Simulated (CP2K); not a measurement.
# PM6 run of CH6AlOSi (SMILES [CH3][Al][O][SiH3])

What is the energy change on altering one bond length of CH6AlOSi at PM6? 

The results are computed with CP2K 2026.2.

2 further runs of the same task are left out: 2 set aside as unsound or not needed.

### 1 The molecule

The species is CH6AlOSi (10 atoms), meant as a doublet with charge 0. SMILES: `[CH3][Al][O][SiH3]`. The shape is that of a PBE0-D4/def2-TZVP optimisation. This is one conformer, not always the lowest.

Bond lengths: C1–Al2 1.967 Å, Al2–O3 1.696 Å, O3–Si4 1.625 Å, C1–H5 1.095 Å, C1–H6 1.095 Å, C1–H7 1.091 Å, Si4–H8 1.489 Å, Si4–H9 1.487 Å, Si4–H10 1.488 Å. Some angles: C1–Al2–O3 116.4°, Al2–O3–Si4 163.5°, Al2–C1–H5 108.9°, Al2–C1–H6 109.0°, Al2–C1–H7 113.2°, O3–Si4–H8 111.1°, O3–Si4–H9 110.0°, O3–Si4–H10 110.0°, H5–C1–H6 107.8°, H5–C1–H7 108.9°.

### 2 The energy at PM6

molecule.inp

```
&FORCE_EVAL
   METHOD QS
   &DFT
      MULTIPLICITY 2
      UKS T
      ! Quickstep
      &QS
         METHOD PM6
         EPS_DEFAULT 1.0E-10
         &SE
            &COULOMB
               CUTOFF [angstrom] 50
               RC_RANGE [angstrom] 0
            &END COULOMB
            &EXCHANGE
               CUTOFF [angstrom] 50
               RC_RANGE [angstrom] 0
            &END EXCHANGE
         &END SE
      &END QS
      &POISSON
         PERIODIC NONE
         POISSON_SOLVER ANALYTIC
      &END POISSON
      &SCF
         SCF_GUESS ATOMIC
         EPS_SCF 1.0E-06
         MAX_SCF 50
         &OT
            MINIMIZER DIIS
            PRECONDITIONER FULL_ALL
         &END OT
         &OUTER_SCF
            EPS_SCF 1.0E-06
            MAX_SCF 5
         &END OUTER_SCF
      &END SCF
      ! extra output
      &PRINT
         &MOMENTS
            PERIODIC F
            REFERENCE COM
            MAX_MOMENT 1
         &END MOMENTS
         &MO_CUBES
            NLUMO 5
            NHOMO -1
            WRITE_CUBE F
         &END MO_CUBES
         &HIRSHFELD OFF
         &END HIRSHFELD
      &END PRINT
   &END DFT
   ! structure
   &SUBSYS
      ! box in angstrom
      &CELL
         ABC 18.7 21.6 20.7
         PERIODIC NONE
      &END CELL
      &COORD
         SCALED T
         C    0.52706150   0.60097454   0.41899034
         Al   0.57212567   0.52314120   0.44678261
         O    0.52440909   0.47863657   0.49872464
         Si   0.49862834   0.42314120   0.54630435
         H    0.47653743   0.59032639   0.39468599
         H    0.51481551   0.62895139   0.46168116
         H    0.56053743   0.62802083   0.38635749
         H    0.55075134   0.37104861   0.54581159
         H    0.42787433   0.39914120   0.52508213
         H    0.49193850   0.44649306   0.61364251
      &END COORD
   &END SUBSYS
&END FORCE_EVAL

&GLOBAL
   PROJECT molecule
   RUN_TYPE ENERGY
   PRINT_LEVEL MEDIUM
&END GLOBAL
```

On the command line:

```bash
$ OMP_NUM_THREADS=1 cp2k.psmp molecule.inp > molecule.out
```

The program printed:

```text
CP2K| version string:                                       CP2K version 2026.2
[...]
 GLOBAL| Method name                                                        CP2K
[...]
 GLOBAL| Run type                                                         ENERGY
[...]
                             - Atoms:                                         10
[...]
                             - Spherical basis functions:                     32
[...]
 Number of electrons:                                                         12
[...]
     1 OT DIIS     0.15E+00    0.0     0.16510731       -18.2859074116 -1.83E+01
[...]
    15 OT DIIS     0.15E+00    0.0     0.00000043       -22.8283275947 -1.14E-09
  *** SCF run converged in    15 steps ***
  Core-core repulsion energy [eV]:                           1093.53719127174554
  Core Hamiltonian energy [eV]:                             -1013.83787845143740
  Two-electron integral energy [eV]:                        -1401.77939560678192
  Electronic energy [eV]:                                   -1714.72757625482836
  Total energy [eV]:                                         -621.19038498308271
  Atomic reference energy [eV]:                               617.99743770553107
  Heat of formation [kcal/mol]:                               -73.63111925248982
[...]
 SE_DIPOLE| Moment [Debye]         -1.42234541      -1.29426399       1.57268014
 SE_DIPOLE| Derivative [a.u.]       0.00000000       0.00000000       0.00000000
 *** WARNING in qs_scf_post_se.F:140 :: Printing of MO cube files not ***
 *** implemented for Semi-Empirical method.                           ***
 ENERGY| Total FORCE_EVAL ( QS ) energy [hartree]            -22.828327594717805
[...]
```

It took 1.7 s on 1 thread of Intel Xeon 6975P-C (Granite Rapids), shared host; peak memory 0.18 GiB.

### 3 The distorted shape

qs.inp

```
&FORCE_EVAL
  METHOD Quickstep
  &DFT
    MULTIPLICITY 2
    LSD T
    &QS
      METHOD PM6
      EPS_DEFAULT 1.0E-10
      &SE
        &COULOMB
          CUTOFF [angstrom] 50
          RC_RANGE [angstrom] 0
        &END
        &EXCHANGE
          CUTOFF [angstrom] 50
          RC_RANGE [angstrom] 0
        &END
      &END
    &END
    &POISSON
      PERIODIC NONE
      POISSON_SOLVER ANALYTIC
    &END
    &SCF
      SCF_GUESS ATOMIC
      EPS_SCF 1.0E-06
      MAX_SCF 50
      &OT
        MINIMIZER DIIS
        PRECONDITIONER FULL_ALL
      &END
      &OUTER_SCF
        EPS_SCF 1.0E-06
        MAX_SCF 5
      &END
    &END
    &PRINT
      &MOMENTS
        PERIODIC F
        REFERENCE COM
        MAX_MOMENT 1
      &END
      &MO_CUBES
        NLUMO 5
        NHOMO -1
        WRITE_CUBE F
      &END
      &HIRSHFELD OFF
      &END
    &END
  &END
  &SUBSYS
    &CELL
      ABC 18.7 21.7 20.7
      PERIODIC NONE
    &END
    &COORD
      SCALED T
      C    0.52706150   0.59772488   0.41899034
      Al   0.57212567   0.52025023   0.44678261
      O    0.52440909   0.47595069   0.49872464
      Si   0.49862834   0.42071106   0.54630435
      H    0.47653743   0.58712581   0.39468599
      H    0.51236674   0.63114147   0.47021787
      H    0.56053743   0.62464654   0.38635749
      H    0.55075134   0.36885853   0.54581159
      H    0.42787433   0.39682166   0.52508213
      H    0.49193850   0.44395530   0.61364251
    &END
  &END
&END

&GLOBAL
  PROJECT qs
  RUN_TYPE ENERGY
  PRINT_LEVEL MEDIUM
&END
```

On the command line:

```bash
$ OMP_NUM_THREADS=1 cp2k.psmp qs.inp > qs.out
```

The program printed:

```text
CP2K| version string:                                       CP2K version 2026.2
[...]
 GLOBAL| Method name                                                        CP2K
[...]
 GLOBAL| Run type                                                         ENERGY
[...]
                             - Atoms:                                         10
[...]
                             - Spherical basis functions:                     32
[...]
 Number of electrons:                                                         12
[...]
     1 OT DIIS     0.15E+00    0.0     0.16220949       -18.3514006582 -1.84E+01
[...]
    17 OT DIIS     0.15E+00    0.0     0.00000051       -22.8089698598 -4.66E-10
  *** SCF run converged in    17 steps ***
  Core-core repulsion energy [eV]:                           1084.91286776430843
  Core Hamiltonian energy [eV]:                             -1011.01286629784772
  Two-electron integral energy [eV]:                        -1389.12727138650030
  Electronic energy [eV]:                                   -1705.57650199109798
  Total energy [eV]:                                         -620.66363422678933
  Atomic reference energy [eV]:                               617.99743770553107
  Heat of formation [kcal/mol]:                               -61.48395727908087
[...]
 SE_DIPOLE| Moment [Debye]         -1.34921773      -1.49467090       1.45138780
 SE_DIPOLE| Derivative [a.u.]       0.00000000       0.00000000       0.00000000
 *** WARNING in qs_scf_post_se.F:140 :: Printing of MO cube files not ***
 *** implemented for Semi-Empirical method.                           ***
 ENERGY| Total FORCE_EVAL ( QS ) energy [hartree]            -22.808969859768709
[...]
```

Run time: 1.6 s. Hardware: 1 thread of Intel Xeon 6975P-C (Granite Rapids), shared host; peak memory 0.18 GiB.

### 4 Outcome

At PM6:

| quantity | value |
| --- | --- |
| first shape: total energy | -22.82833 Eh |
| first shape: dipole moment | 2.48 D |
| first shape: heat of formation | -73.6 kcal/mol |
| distorted shape: total energy | -22.80897 Eh |
| distorted shape: dipole moment | 2.48 D |
| distorted shape: heat of formation | -61.5 kcal/mol |
| energy change with the C1–H6 bond stretched from 1.095 to 1.314 Å | 0.527 eV |

With the C1–H6 bond stretched from 1.095 to 1.314 Å the energy rises by 0.53 eV (50.8 kJ/mol). The first shape isn't relaxed at this level, so the change isn't measured from a minimum.
